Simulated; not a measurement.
# Sc2B2Sb: one candidate of a structure search

The task: take a trial cell of Sc2B2Sb to zero force and stress.

Computed with an electronic-structure code (DFT PBE, scalar-relativistic, plane waves, PAW, unless a step's input says otherwise).

3 further runs of the same task are left out: 2 that didn't finish, 1 set aside as unsound or not needed.

## 1. Starting point

The structure is hexagonal, space group P6/mmm (No. 191). Conventional cell: a = 4.279 Å, b = 4.279 Å, c = 5.758 Å, α = 90.00°, β = 90.00°, γ = 120.00°. Around Sc (site symmetry -6m2) lie 3 Sc at 2.47 Å and 3 Sb at 2.47 Å. B (site symmetry -6m2) is surrounded by 3 B at 2.47 Å. Around Sb (site symmetry 6/mmm) lie 6 Sc at 2.47 Å.

Coordinates:

```cif
data_structure
_symmetry_space_group_name_H-M 'P 1'
_symmetry_Int_Tables_number 1
_cell_length_a 4.2790
_cell_length_b 4.2790
_cell_length_c 5.7576
_cell_angle_alpha 90.000
_cell_angle_beta 90.000
_cell_angle_gamma 120.000
_cell_volume 91.30
loop_
_atom_site_label
_atom_site_type_symbol
_atom_site_fract_x
_atom_site_fract_y
_atom_site_fract_z
_atom_site_occupancy
Sc1 Sc 0.33333 0.66667 0.00000 1
Sc2 Sc 0.66667 0.33333 0.00000 1
B1 B 0.33333 0.66667 0.50000 1
B2 B 0.66667 0.33333 0.50000 1
Sb1 Sb 0.00000 0.00000 0.00000 1
```

A structure generator made this guess: random cell by space group and Wyckoff sites (P6/mmm, No. 191). The dimensions are guesses.

## 2. The guess as it stands, on a coarse mesh

input.yaml reads:

```yaml
crystal:
  lattice:
    - [4.27904478, 0.0, 0.0]
    - [-2.13952239, 3.70576148, 0.0]
    - [0.0, 0.0, 5.75760478]
  atoms:
    - { symbol: Sc, position: [0.33333333, 0.66666667, 0.0] }
    - { symbol: Sc, position: [0.66666667, 0.33333333, 0.0] }
    - { symbol: B, position: [0.33333333, 0.66666667, 0.5] }
    - { symbol: B, position: [0.66666667, 0.33333333, 0.5] }
    - { symbol: Sb, position: [0.0, 0.0, 0.0] }
basis:
  ecutwfc: 420
kpoints:
  mp_grid: { grid: [6, 6, 4] }
hamiltonian:
  xc: pbe
scf:
  occupations: { method: gaussian, width: 0.1 }
  lower_state_search: "off"
output:
  forces: true
  stress: true
  eigenvalues: true
```

Started as:

```
dft run input.yaml --threads 1 --pin off --max-ram 2560MiB --backend cpu --events-out ev --progress --plain --runs-dir out
```

Log, shortened:

```text
Warning: RAYON_NUM_THREADS=1 ignored (pool sized by the plan → 1); use --threads N
[...]
Pseudopotentials: kind: paw
Pseudopotential: Sc, paw, valence charge 11, recommended cutoff 420 eV (normal), Sc.paw
Pseudopotential: B, paw, valence charge 3, recommended cutoff 420 eV (normal), B.paw
Pseudopotential: Sb, paw, valence charge 15, recommended cutoff 420 eV (normal), Sb.paw
Functional definition: PBE
[...]
Crystal: 5 atoms, lattice volume = 91.299 Å³
Basis set: ecut = 420 eV, 1753 PW (Γ), exchange–correlation on 60×60×80 points (8 copies of the dense FFT grid, shifted against one another)
Bands: 27, of which v1, the nominal top of the filled ones, is band 22 counted from 1 (21 counted from 0)
Symmetry: 24 space group operations
Space group: P6/mmm (ITA 191), of the structure as read, at distance tolerance 4.5e-5 Å
k-points: 21 of 144
[...]
SCF iter   1: F=—  HF=-11057.174010 eV  |F-HF|=—  |Δ(HF+E_count)|=         —  Δρ=4.96e-3  dr2=4.88e-2  ethr=1.77e-3  ⟨swp⟩=5.8  Hψ=2465  notcnv=0
[...]
SCF iter   6: F=-11057.173142 eV  HF=-11057.173142 eV  |F-HF|=1.15e-8  |Δ(HF+E_count)|=   2.26e-7  Δρ=8.95e-6  dr2=5.91e-8  ethr=2.33e-10  ⟨swp⟩=8.2  Hψ=2600  notcnv=0
[...]
SCF converged after 6 iterations
Free energy (F): -11057.173142 eV
[...]
E sigma→0 (E₀):  -11057.164753 eV
Entropy (-TS):   -0.016780 eV (-3.356 meV/atom)
Fermi energy:    9.130147 eV
[...]
--- Forces (eV/Å), atoms counted from 1 ---
  atom   1  Sc    -0.00000000    -0.00000000     0.00000000
  atom   2  Sc    -0.00000000     0.00000000     0.00000000
  atom   3  B      0.00000000     0.00000000     0.00000000
  atom   4  B      0.00000000    -0.00000000     0.00000000
  atom   5  Sb     0.00000000    -0.00000000     0.00000000
[...]
--- Stress (GPa, compression-positive) ---
       46.321985       0.000000       0.000000
        0.000000      46.321985       0.000000
        0.000000       0.000000     -18.506425
  P = ⅓ Tr σ = 24.7125 GPa (247.125 kbar)
--- Band table (eV; the first three rows and the last of 21) ---
  k-point 0: bands = ["-40.0098", "-39.3548", "-20.5469", "-20.5469", "-19.7147", "-19.6873", "-19.6873", "-18.6786", "-18.6786", "-18.4244", "-18.0573", "-18.0573", "-17.9402", "-1.6625", "2.0703", "5.6232", "5.6232", "5.8432", "8.4698", "9.3066", "9.3066", "9.6141", "9.6141", "10.8744", [...]
[...]
```

It took 3.1 s on 1 thread of Arm Neoverse V2, shared host; peak memory 0.36 GiB.

The probe gives pressure 24.7 GPa, largest force 0.00 eV/Å, gap on this mesh none (metal). A guess like this is first relaxed loosely on the coarse mesh.

## 3. Coarse relaxation

Changes to input.yaml since step 2:

```diff
@@ -24 +24,6 @@
   eigenvalues: true
+relax:
+  adjacent_minimum: "off"
+  f_tol: 0.04
+  max_steps: 70
+  cell: { stress_tol: 0.4 }
```

Started as:

```
dft run input.yaml --threads 1 --pin off --max-ram 2560MiB --backend cpu --events-out ev --progress --plain --runs-dir out
```

Log:

```text
Warning: RAYON_NUM_THREADS=1 ignored (pool sized by the plan → 1); use --threads N
Engine: dft, aarch64-unknown-linux-gnu
Pseudopotentials: kind: paw
Pseudopotential: Sc, paw, valence charge 11, recommended cutoff 420 eV (normal), Sc.paw
Pseudopotential: B, paw, valence charge 3, recommended cutoff 420 eV (normal), B.paw
Pseudopotential: Sb, paw, valence charge 15, recommended cutoff 420 eV (normal), Sb.paw
Functional definition: PBE
  parameter kappa = 0.804
  parameter beta = 0.06672455060314922
  exchange = pbe_x(kappa = kappa, mu = beta*pi^2/3)
  correlation = pbe_c(beta = beta)
Crystal: 5 atoms, lattice volume = 91.299 Å³
Basis set: ecut = 420 eV, 1753 PW (Γ), exchange–correlation on 60×60×80 points (8 copies of the dense FFT grid, shifted against one another)
Bands: 27, of which v1, the nominal top of the filled ones, is band 22 counted from 1 (21 counted from 0)
Symmetry: 24 space group operations
Space group: P6/mmm (ITA 191), of the structure as read, at distance tolerance 4.5e-5 Å
k-points: 21 of 144
Non-local potential: Sc, projectors of the file, l = 0: 3, l = 1: 2, l = 2: 3, l = 3: 1
Non-local potential: B, projectors of the file, l = 0: 2, l = 1: 2, l = 2: 1
Non-local potential: Sb, projectors of the file, l = 0: 2, l = 1: 2, l = 2: 2, l = 3: 2
PAW form: soft (Blöchl's): semilocal exchange-correlation on the pseudo side does not see the compensation charge
PAW one-centre angular grid: Sc, 590 points (default); XC on 64 Gauss nodes
PAW one-centre angular grid: B, 110 points (default); XC on 64 Gauss nodes
PAW one-centre angular grid: Sb, 590 points (default); XC on 64 Gauss nodes
Initial density: superposition of atomic densities (neutral atoms: chi_scale 0, normalization atom), corrected by the library's trained network
Initial wavefunctions: pseudopotential atomic-orbital guess
Functional: x = pbe(κ = 0.804, μ = 0.2195149727645171), c = pbe(β = 0.06672455060314922)
SCF iter   1: F=—  HF=-11057.174010 eV  |F-HF|=—  |Δ(HF+E_count)|=         —  Δρ=4.96e-3  dr2=4.88e-2  ethr=1.77e-3  ⟨swp⟩=5.8  Hψ=2465  notcnv=0
preconditioner: auto → LDOS  [insulator: Δε(μ)=0.098 eV  Ē_g=5.085 eV  σ=0.100 eV  W_gap=0.51  n_scr=22 (ndim 8)  ℏωp=16.0 eV  f_vac=0.026  D(μ)=2.88/eV (n_scr^D=22)  ε∞_Penn≈10.9  β→1.0]
SCF iter   2: F=—  HF=-11057.174064 eV  |F-HF|=—  |Δ(HF+E_count)|=   5.47e-5  Δρ=2.33e-3  dr2=1.49e-2  ethr=1.13e-4  ⟨swp⟩=2.0  Hψ=860  notcnv=0  defer=2
SCF iter   3: F=—  HF=-11057.173084 eV  |F-HF|=—  |Δ(HF+E_count)|=   9.80e-4  Δρ=4.39e-4  dr2=1.47e-4  ethr=3.46e-5  ⟨swp⟩=1.7  Hψ=573  notcnv=0  defer=2
SCF iter   4: F=—  HF=-11057.173178 eV  |F-HF|=—  |Δ(HF+E_count)|=   9.41e-5  Δρ=1.12e-4  dr2=1.06e-5  ethr=3.42e-7  ⟨swp⟩=2.3  Hψ=836  notcnv=0  defer=2
SCF iter   5: F=—  HF=-11057.173142 eV  |F-HF|=—  |Δ(HF+E_count)|=   3.59e-5  Δρ=3.58e-5  dr2=6.83e-7  ethr=2.46e-8  ⟨swp⟩=2.0  Hψ=967  notcnv=0  defer=2
SCF iter   6: F=-11057.173142 eV  HF=-11057.173142 eV  |F-HF|=1.15e-8  |Δ(HF+E_count)|=   2.26e-7  Δρ=8.95e-6  dr2=5.91e-8  ethr=2.33e-10  ⟨swp⟩=8.2  Hψ=2600  notcnv=0
SCF 1 converged in 6 iterations: F = -11057.173142 eV  dr2 = 5.91e-8
relax step   1: F+E_penalty+E_count = -11057.17314238 eV  Δ(F+E_penalty+E_count) = +0.000e0 eV  max|allowed force component| = 5.847e-16 eV/Å  Δτ_max = 0.0000 Å  P = +24.713 GPa  Ω = 91.299 Å³  (6 SCF iters, dr2 threshold 1.00e-7 eV, accepted)
Crystal: 5 atoms, lattice volume = 97.447 Å³
Basis set: ecut = 420 eV, 1873 PW (Γ), exchange–correlation on 60×60×80 points (8 copies of the dense FFT grid, shifted against one another)
Initial density: handed on by an earlier stage of this run
Initial wavefunctions: those handed on with the density
SCF iter   1: F=—  HF=-11059.714079 eV  |F-HF|=—  |Δ(HF+E_count)|=         —  Δρ=2.11e-2  dr2=1.41e0  ethr=3.10e-3  ⟨swp⟩=7.5  Hψ=2812  notcnv=0
preconditioner: auto → LDOS  [insulator: Δε(μ)=0.128 eV  Ē_g=5.031 eV  σ=0.100 eV  W_gap=0.51  n_scr=22 (ndim 8)  ℏωp=15.5 eV  f_vac=0.025  D(μ)=2.99/eV (n_scr^D=22)  ε∞_Penn≈10.5  β→1.0]
SCF iter   2: F=—  HF=-11059.587749 eV  |F-HF|=—  |Δ(HF+E_count)|=   1.26e-1  Δρ=1.35e-2  dr2=4.09e-1  ethr=3.10e-3  ⟨swp⟩=2.2  Hψ=890  notcnv=0  defer=13
SCF iter   3: F=—  HF=-11059.543330 eV  |F-HF|=—  |Δ(HF+E_count)|=   4.44e-2  Δρ=1.95e-3  dr2=7.89e-3  ethr=9.50e-4  ⟨swp⟩=2.3  Hψ=764  notcnv=0  defer=14
SCF iter   4: F=—  HF=-11059.542987 eV  |F-HF|=—  |Δ(HF+E_count)|=   3.43e-4  Δρ=3.88e-4  dr2=7.93e-5  ethr=1.83e-5  ⟨swp⟩=2.1  Hψ=754  notcnv=0  defer=14
SCF iter   5: F=—  HF=-11059.543083 eV  |F-HF|=—  |Δ(HF+E_count)|=   9.62e-5  Δρ=9.99e-5  dr2=6.46e-6  ethr=1.84e-7  ⟨swp⟩=2.0  Hψ=865  notcnv=0  defer=14
SCF iter   6: F=—  HF=-11059.543090 eV  |F-HF|=—  |Δ(HF+E_count)|=   7.61e-6  Δρ=2.59e-5  dr2=5.40e-7  ethr=1.50e-8  ⟨swp⟩=2.0  Hψ=722  notcnv=0  defer=14
SCF iter   7: F=-11059.543091 eV  HF=-11059.543091 eV  |F-HF|=4.69e-9  |Δ(HF+E_count)|=   5.15e-7  Δρ=4.57e-6  dr2=1.34e-8  ethr=1.16e-9  ⟨swp⟩=7.6  Hψ=2361  notcnv=0
SCF 2 converged in 7 iterations: F = -11059.543091 eV  dr2 = 1.34e-8
relax step   2: F+E_penalty+E_count = -11059.54309090 eV  Δ(F+E_penalty+E_count) = -2.370e0 eV  max|allowed force component| = 1.628e-16 eV/Å  Δτ_max = 0.0000 Å  P = +12.471 GPa  Ω = 97.447 Å³  energy of the carried Pulay correction = -2.385e-3 eV  (7 SCF iters, dr2 threshold 5.00e-7 eV, accepted)
Crystal: 5 atoms, lattice volume = 99.185 Å³
Basis set: ecut = 420 eV, 1919 PW (Γ), exchange–correlation on 60×60×80 points (8 copies of the dense FFT grid, shifted against one another)
iter 1 solved again at ethr=1.66e-3 eV; its pass at ethr=3.10e-3 eV (dr2=7.12e-1 eV) is discarded
SCF iter   1: F=—  HF=-11061.174142 eV  |F-HF|=—  |Δ(HF+E_count)|=         —  Δρ=1.63e-2  dr2=7.10e-1  ethr=1.66e-3  ⟨swp⟩=1.0  Hψ=3568  notcnv=0
preconditioner: auto → LDOS  [metal: Δε(μ)=0.052 eV  Ē_g=4.953 eV  σ=0.100 eV  W_gap=0.29  n_scr=22 (ndim 8)  ℏωp=15.4 eV  f_vac=0.021  D(μ)=4.57/eV (n_scr^D=40)  β→1.0]
SCF iter   2: F=—  HF=-11061.072644 eV  |F-HF|=—  |Δ(HF+E_count)|=   1.01e-1  Δρ=4.18e-3  dr2=2.18e-2  ethr=1.65e-3  ⟨swp⟩=2.0  Hψ=692  notcnv=0
SCF iter   3: F=—  HF=-11061.075034 eV  |F-HF|=—  |Δ(HF+E_count)|=   2.39e-3  Δρ=1.36e-3  dr2=2.16e-3  ethr=5.06e-5  ⟨swp⟩=2.3  Hψ=997  notcnv=0  defer=1
SCF iter   4: F=—  HF=-11061.074738 eV  |F-HF|=—  |Δ(HF+E_count)|=   2.96e-4  Δρ=2.74e-4  dr2=5.73e-5  ethr=5.03e-6  ⟨swp⟩=2.7  Hψ=1000  notcnv=0  defer=1
SCF iter   5: F=—  HF=-11061.074795 eV  |F-HF|=—  |Δ(HF+E_count)|=   5.74e-5  Δρ=7.28e-5  dr2=2.49e-6  ethr=1.33e-7  ⟨swp⟩=3.0  Hψ=1093  notcnv=0  defer=1
SCF iter   6: F=-11061.074800 eV  HF=-11061.074800 eV  |F-HF|=4.68e-7  |Δ(HF+E_count)|=   4.65e-6  Δρ=2.87e-5  dr2=4.48e-7  ethr=1.16e-9  ⟨swp⟩=7.8  Hψ=2701  notcnv=0
SCF 3 converged in 6 iterations: F = -11061.074800 eV  dr2 = 4.48e-7
relax step   3: F+E_penalty+E_count = -11061.07480023 eV  Δ(F+E_penalty+E_count) = -1.532e0 eV  max|allowed force component| = 1.323e-16 eV/Å  Δτ_max = 0.0000 Å  P = +6.593 GPa  Ω = 99.185 Å³  energy of the carried Pulay correction = -3.028e-3 eV  (6 SCF iters, dr2 threshold 5.00e-7 eV, accepted)
[... 12 lines left out ...]
relax step   4: F+E_penalty+E_count = -11062.03576048 eV  Δ(F+E_penalty+E_count) = -9.610e-1 eV  max|allowed force component| = 7.587e-17 eV/Å  Δτ_max = 0.0000 Å  P = +4.446 GPa  Ω = 98.918 Å³  energy of the carried Pulay correction = -2.925e-3 eV  (7 SCF iters, dr2 threshold 5.00e-7 eV, accepted)
[... 12 lines left out ...]
relax step   5: F+E_penalty+E_count = -11062.70690386 eV  Δ(F+E_penalty+E_count) = -6.711e-1 eV  max|allowed force component| = 1.869e-16 eV/Å  Δτ_max = 0.0000 Å  P = -0.233 GPa  Ω = 103.799 Å³  energy of the carried Pulay correction = -4.682e-3 eV  (6 SCF iters, dr2 threshold 5.00e-7 eV, accepted)
[... 12 lines left out ...]
relax step   6: F+E_penalty+E_count = -11062.74106298 eV  Δ(F+E_penalty+E_count) = -3.416e-2 eV  max|allowed force component| = 1.813e-16 eV/Å  Δτ_max = 0.0000 Å  P = +3.118 GPa  Ω = 99.244 Å³  energy of the carried Pulay correction = -3.037e-3 eV  (7 SCF iters, dr2 threshold 5.00e-7 eV, accepted)
[... 12 lines left out ...]
relax step   7: F+E_penalty+E_count = -11062.80133569 eV  Δ(F+E_penalty+E_count) = -6.027e-2 eV  max|allowed force component| = 9.252e-17 eV/Å  Δτ_max = 0.0000 Å  P = -0.078 GPa  Ω = 103.494 Å³  energy of the carried Pulay correction = -4.572e-3 eV  (7 SCF iters, dr2 threshold 5.00e-7 eV, accepted)
[... 12 lines left out ...]
relax step   8: F+E_penalty+E_count = -11062.85410649 eV  Δ(F+E_penalty+E_count) = -5.277e-2 eV  max|allowed force component| = 7.401e-17 eV/Å  Δτ_max = 0.0000 Å  P = +0.707 GPa  Ω = 103.494 Å³  stress off target by 1.01e0 GPa  SCF on the basis re-selected at this cell (its energy is not comparable with the rows above)  (6 SCF iters)
[... 11 lines left out ...]
relax step   9: F+E_penalty+E_count = -11062.85767966 eV  Δ(F+E_penalty+E_count) = -3.573e-3 eV  max|allowed force component| = 1.850e-16 eV/Å  Δτ_max = 0.0000 Å  P = +0.026 GPa  Ω = 104.785 Å³  energy of the carried Pulay correction = -4.127e-4 eV  (6 SCF iters, dr2 threshold 5.00e-7 eV, accepted)
iter 1 solved again at ethr=2.37e-7 eV; its pass at ethr=3.10e-3 eV (dr2=1.02e-4 eV) is discarded
SCF iter   1: F=—  HF=-11062.858059 eV  |F-HF|=—  |Δ(HF+E_count)|=         —  Δρ=2.19e-5  dr2=2.33e-7  ethr=2.37e-7  ⟨swp⟩=3.1  Hψ=3798  notcnv=0
preconditioner: auto → Kerker (q_TF=auto, 2.352 Å⁻¹)  [metal: Δε(μ)=0.032 eV  Ē_g=4.730 eV  σ=0.100 eV  W_gap=0.18  n_scr=20 (ndim 8)  ℏωp=15.0 eV  f_vac=0.004  D(μ)=5.23/eV (n_scr^D=46)]
SCF iter   2: F=—  HF=-11062.858085 eV  |F-HF|=—  |Δ(HF+E_count)|=   2.60e-5  Δρ=1.13e-5  dr2=7.10e-8  ethr=5.42e-10  ⟨swp⟩=2.1  Hψ=985  notcnv=0
SCF iter   3: F=—  HF=-11062.858085 eV  |F-HF|=—  |Δ(HF+E_count)|=   2.51e-7  Δρ=2.72e-6  dr2=1.45e-8  ethr=1.65e-10  ⟨swp⟩=2.0  Hψ=741  notcnv=0
iter 4 did not close the SCF: its close was put off for the readings that it lacked (scf_convergence_deferred on its scf_iter line)
SCF iter   4: F=-11062.858086 eV  HF=-11062.858086 eV  |F-HF|=7.82e-10  |Δ(HF+E_count)|=   1.89e-8  Δρ=1.14e-6  dr2=2.98e-9  ethr=3.36e-11  ⟨swp⟩=2.0  Hψ=736  notcnv=0
iter 5 did not close the SCF: its close was put off for the readings that it lacked (scf_convergence_deferred on its scf_iter line)
SCF iter   5: F=-11062.858086 eV  HF=-11062.858086 eV  |F-HF|=2.91e-11  |Δ(HF+E_count)|=   1.79e-9  Δρ=4.30e-7  dr2=3.67e-10  ethr=6.94e-12  ⟨swp⟩=2.0  Hψ=726  notcnv=0
SCF iter   6: F=-11062.858086 eV  HF=-11062.858086 eV  |F-HF|=3.64e-12  |Δ(HF+E_count)|=  4.73e-11  Δρ=1.30e-7  dr2=2.42e-11  ethr=1.00e-12  ⟨swp⟩=2.1  Hψ=1754  notcnv=0
SCF 10 converged in 6 iterations: F = -11062.858086 eV  dr2 = 2.42e-11
relax step  10: F+E_penalty+E_count = -11062.85808552 eV  Δ(F+E_penalty+E_count) = -4.059e-4 eV  max|allowed force component| = 1.665e-16 eV/Å  Δτ_max = 0.0000 Å  P = +0.024 GPa  Ω = 104.785 Å³  stress off target by 3.55e-2 GPa  SCF on the basis re-selected at this cell (its energy is not comparable with the rows above)  (6 SCF iters)
basis re-selected at this cell: Δ(F+E_penalty+E_count) = -4.059e-4 eV, ΔP = -0.002 GPa vs the last step (what re-selecting the basis moved, of the pressure what is left beyond the Pulay correction that the steps carried, after the strain that the cell walked since its last selection, with what the two solves' SCF thresholds leave and, on support functions, any second-order correction that the steps lacked; it is no measure of the basis error at this ecutwfc). This SCF's stress stands 3.55e-2 GPa from its target on what of the cell is left free (relax.cell.stress_tol is 4.00e-1 GPa) and its largest allowed force component is 1.67e-16 eV/Å (relax.f_tol is 4.00e-2 eV/Å): within both
SCF converged after 6 iterations
Free energy (F): -11062.858086 eV
Harris-Foulkes:  -11062.858086 eV  (|F-HF|=3.64e-12)
Internal energy: -11062.831917 eV  (E = F + TS)
E sigma→0 (E₀):  -11062.845001 eV
Entropy (-TS):   -0.026168 eV (-5.234 meV/atom)
Fermi energy:    7.873245 eV
--- Per-component energies (eV) ---
  E_band       = -542.513879
  E_kinetic    = 808.025083
  E_local      = -3931.685926  (includes V_loc(G=0)·N_el)
  E_nonlocal   = 560.582857
  E_hartree    = 1589.650650
  E_xc         = -405.269251
  E_vxc        = -422.924221  (∫ρ·V_xc dr)
  E_paw        = -6645.584688  (= ΣΔE_a)
  E_vpaw       = -735.813104  (= ΣTr[D̂ρ^β])
  E_aug_tail   = 0.000016  (compensation charges beyond the density's cutoff)
  E_ewald      = -3038.550657
  E_smearing   = -0.026168  (= −TS)
  E_closure    = 0.000000  (closes the sum)
  Σ components = -11062.858086   (vs F -11062.858086, Δ=0.00e0)
--- Forces (eV/Å), atoms counted from 1 ---
  atom   1  Sc     0.00000000     0.00000000     0.00000000
  atom   2  Sc     0.00000000    -0.00000000     0.00000000
  atom   3  B      0.00000000     0.00000000     0.00000000
  atom   4  B      0.00000000    -0.00000000     0.00000000
  atom   5  Sb     0.00000000     0.00000000     0.00000000
  max |Σ_I F_I| component: 4.86e-17 eV/Å
--- Stress (GPa, compression-positive) ---
        0.017633       0.000000      -0.000000
        0.000000       0.017633      -0.000000
       -0.000000      -0.000000       0.035521
  P = ⅓ Tr σ = 0.0236 GPa (0.236 kbar)
--- Band table (eV; the first three rows and the last of 21) ---
  k-point 0: bands = ["-41.4092", "-41.3019", "-21.0343", "-20.9756", "-20.9756", "-20.9654", "-20.9654", "-20.2626", "-20.2626", "-19.9744", "-19.9744", "-19.9151", "-19.8141", "-2.0898", "1.5019", "3.9872", "4.9511", "4.9511", "6.1197", "7.1475", "7.1475", "8.9228", "8.9228", "9.3805", "9.6962", "9.6962", "9.9627"]
  k-point 1: bands = ["-41.4092", "-41.3019", "-21.0338", "-20.9757", "-20.9757", "-20.9653", "-20.9653", "-20.2623", "-20.2623", "-19.9742", "-19.9742", "-19.9170", "-19.8147", "-1.9093", "1.4098", "4.4047", "5.0603", "5.0603", "5.8383", "6.7643", "6.7643", "8.4791", "8.7028", "8.9477", "8.9477", "9.2533", "9.2533"]
  k-point 2: bands = ["-41.4092", "-41.3019", "-21.0333", "-20.9758", "-20.9758", "-20.9652", "-20.9652", "-20.2620", "-20.2620", "-19.9739", "-19.9739", "-19.9191", "-19.8153", "-1.6996", "1.2559", "5.0995", "5.1851", "5.1851", "5.7941", "6.4867", "6.4867", "7.1167", "7.6961", "8.6669", "8.6669", "8.9590", "8.9590"]
  k-point 20: bands = ["-41.3557", "-41.3557", "-21.0641", "-20.9773", "-20.9773", "-20.9045", "-20.9045", "-20.3683", "-20.1468", "-20.1468", "-19.9163", "-19.8654", "-19.8654", "-1.1921", "2.7033", "2.7033", "4.4269", "4.5261", "4.5261", "6.8213", "6.8213", "8.2936", "8.3304", "8.3304", "8.4994", "8.4994", "9.0028"]
--- Relaxed structure (8 steps of the walk, 8 accepted, 2 SCFs on fresh bases) ---
  F+E_penalty+E_count = -11062.85808552 eV   max|allowed force component| = 1.665e-16 eV/Å   (the final SCF, on the basis selected at the relaxed cell)
  cell:  # Å, volume = 104.7852 Å³
    - [5.083968955559279, 0.0, 0.0]
    - [-2.5419844777796397, 4.402846267565775, 0.0]
    - [0.0, 0.0, 4.681269762110849]
  atoms:
    - { symbol: Sc, position: [0.33333333333333337, 0.6666666666666667, 0.0] }
    - { symbol: Sc, position: [0.6666666666666666, 0.33333333333333337, 0.0] }
    - { symbol: B, position: [0.33333333333333337, 0.6666666666666667, 0.49999999999999994] }
    - { symbol: B, position: [0.6666666666666666, 0.33333333333333337, 0.49999999999999994] }
    - { symbol: Sb, position: [9.70709349043118e-35, 2.9017271913606425e-35, 0.0] }
```

Run time: 39 s. Hardware: 1 thread of Arm Neoverse V2, shared host; peak memory 0.4 GiB.

Step by step:

```
step  energy from step 1 (eV/cell)  largest force component (eV/Å)  pressure (GPa)  volume (Å³)
   1                        0.0000                          0.0000           24.71        91.30
   2                       -2.3699                          0.0000           12.47        97.45
   3                       -3.9017                          0.0000            6.59        99.19
   4                       -4.8626                          0.0000            4.45        98.92
   5                       -5.5338                          0.0000           -0.23       103.80
   6                       -5.5679                          0.0000            3.12        99.24
   7                       -5.6282                          0.0000           -0.08       103.49
   8                       -5.6810                          0.0000            0.71       103.49
   9                       -5.6845                          0.0000            0.03       104.79
  10                       -5.6849                          0.0000            0.02       104.79
```

Step 1 is the start. Steps 8, 10 each repeat the geometry before them on a plane-wave basis chosen anew, so the energy can jump there without any move.

|  | before | after | change |
| --- | --- | --- | --- |
| a (Å) | 4.279 | 5.084 | +18.8 % |
| b (Å) | 4.279 | 5.084 | +18.8 % |
| c (Å) | 5.758 | 4.681 | -18.7 % |
| volume (Å³/atom) | 18.26 | 20.96 | +14.8 % |
| shortest distance (Å) | 2.471 | 2.341 | -5.3 % |
| space group (0.01 Å) | P6/mmm | P6/mmm | same |

The run keeps the 24 symmetry operations of the start, so it could not have lowered the symmetry.

(Continued in part 2 of 2.)
